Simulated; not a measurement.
# RaTe (CsCl type): a single-point run

Wanted: a converged single-point run for RaTe (CsCl type), and a check of what comes out. The structure is shown as the input types it.

Program: an electronic-structure code. Level of theory: Kohn-Sham DFT, with the functional, basis and potentials that each input names (as first typed). These are calculated values, not measurements.

2 further runs of the same task are left out: 2 that didn't finish.

### Step 1. The starting structure

Symmetry: Pm-3m, No. 221, cubic system. The conventional cell has a = 4.259 Å, b = 4.259 Å, c = 4.259 Å, α = 90.00°, β = 90.00°, γ = 90.00°. Around Ra (site symmetry m-3m) lie 8 Te at 3.69 Å. Te (site symmetry m-3m) has 8 Ra at 3.69 Å as nearest neighbours.

Coordinates:

```xyz
2
Lattice="4.2594 0.0000 0.0000 0.0000 4.2594 0.0000 0.0000 0.0000 4.2594" Properties=species:S:1:pos:R:3 pbc="T T T"
Ra    0.0000    0.0000    0.0000
Te    2.1297    2.1297    2.1297
```

### Step 2. Running it

File input.yaml:

```yaml
crystal:
  lattice:
    - [4.2593565691, 0.0, 0.0]
    - [0.0, 4.2593565691, 0.0]
    - [0.0, 0.0, 4.2593565691]
  atoms:
    - { symbol: Ra, position: [0.0, 0.0, 0.0] }
    - { symbol: Te, position: [0.5, 0.5, 0.5] }
basis:
  ecutwfc: 600
  ecutrho_ratio: 5
kpoints:
  mp_grid: { grid: [6, 6, 6] }
hamiltonian:
  xc: pbesol
  hubbard: { sites: [{ species: Te, l: f, u_eff: 4.0 }] }
scf:
  occupations: { method: gaussian, width: 0.05 }
  max_iter: 80
output:
  forces: true
  stress: true
```

The run is started by

```
$ dft run input.yaml --threads 4 --pin off --max-ram 4096MiB --backend cpu --events-out ev --progress --plain --runs-dir out
```

Standard output:

```text
Error: inconsistent input (hamiltonian.hubbard.sites[].l, hamiltonian.hubbard.sites[].shell): the file of Te doesn't list 4f, and it can't be added: PBE doesn't bind the shell 4f of the free atom, whose level lies at +1.11 eV. Type an atom or ion with it (hamiltonian.pseudopotentials.projection_atoms), take another file or name another shell
```

Run time: 0.13 s. Hardware: 4 threads, shared host; peak memory 0.15 GiB.

### Step 3. Reading the log

Nothing was computed: the input was turned down at the start. It says: «inconsistent input (hamiltonian.hubbard.sites[].l, hamiltonian.hubbard.sites[].shell): the file of Te doesn't list 4f, and it can't be added: PBE doesn't bind the shell 4f of the free atom, whose level lies at +1.11 eV ...»

In the input, hamiltonian.hubbard.sites is [{species: Te, l: f, u_eff: 4.0}]. 

Fix: delete hamiltonian.hubbard.sites.

### Step 4. The mended run

Level of this run: DFT PBEsol, scalar-relativistic, plane waves, PAW.

Besides the cure, the input differs in scf.max_iter, output requests.

input.yaml: that of step 2 with these lines changed.

```diff
@@ -15,6 +15,4 @@
   xc: pbesol
-  hubbard: { sites: [{ species: Te, l: f, u_eff: 4.0 }] }
 scf:
   occupations: { method: gaussian, width: 0.05 }
-  max_iter: 80
 output:
@@ -22 +20,2 @@
   stress: true
+  eigenvalues: true
```

The run is started by

```
$ dft run input.yaml --threads 4 --pin off --max-ram 4096MiB --backend cpu --events-out ev --progress --plain --runs-dir out
```

Excerpt of the output:

```text
[...]
Basis set: ecut = 600 eV, 2553 PW (Γ), exchange–correlation on 80×80×80 points (8 copies of the dense FFT grid, shifted against one another)
[...]
k-points: 20 of 216
[...]
SCF iter   1: F=—  HF=-22091.372857 eV  |F-HF|=—  |Δ(HF+E_count)|=         —  Δρ=4.50e-2  dr2=3.54e0  ethr=3.10e-3  ⟨swp⟩=8.4  Hψ=2573  notcnv=0
preconditioner: auto → Resta (q_TF=auto, 2.402 Å⁻¹)  ε∞=3.3  [insulator: Δε(μ)=0.146 eV  Ē_g=10.508 eV  σ=0.050 eV  W_gap=0.58  n_scr=18 (ndim 8)  ℏωp=15.8 eV  f_vac=0.000  D(μ)=0.67/eV (n_scr^D=0)  ε∞_Penn≈3.3]
SCF iter   2: F=—  HF=-22090.171188 eV  |F-HF|=—  |Δ(HF+E_count)|=    1.20e0  Δρ=1.60e-2  dr2=3.68e-1  ethr=3.10e-3  ⟨swp⟩=3.7  Hψ=1034  notcnv=0
[...]
SCF iter   6: F=—  HF=-22090.031623 eV  |F-HF|=—  |Δ(HF+E_count)|=   2.15e-5  Δρ=4.80e-5  dr2=2.13e-6  ethr=8.56e-8  ⟨swp⟩=2.0  Hψ=700  notcnv=0
SCF iter   7: F=-22090.031625 eV  HF=-22090.031625 eV  |F-HF|=1.38e-8  |Δ(HF+E_count)|=   1.30e-6  Δρ=9.34e-6  dr2=5.79e-8  ethr=2.78e-10  ⟨swp⟩=7.2  Hψ=2867  notcnv=0
[...]
SCF converged after 7 iterations
Free energy (F): -22090.031625 eV
[...]
E sigma→0 (E₀):  -22090.031625 eV
Fermi energy:    10.592165 eV
[...]
  P = ⅓ Tr σ = 0.0360 GPa (0.360 kbar)
[...]
```

Run time: 1.3 s. Hardware: 4 threads of an x86-64 CPU, shared host; peak memory 0.69 GiB.

### Step 5. Results

```
                           quantity                    value
                          first try                  refused
                              cause     U on a missing shell
                         second try  converged, 7 SCF cycles
energy (zero set by the potentials)           -22090.0316 eV
                           pressure                 0.04 GPa
                    gap on the mesh                  1.03 eV
                      largest force               0.000 eV/Å
```

In words: The second try converges in 7 SCF cycles. The gap of the reference lacks spin-orbit coupling, though the cell holds Te and Ra.

The gaps are Kohn-Sham values of a semilocal functional, not quasiparticle or optical gaps. Such gaps usually fall short of the measured ones; spin-orbit coupling, left out here, narrows gaps with Te, so the two errors partly cancel.
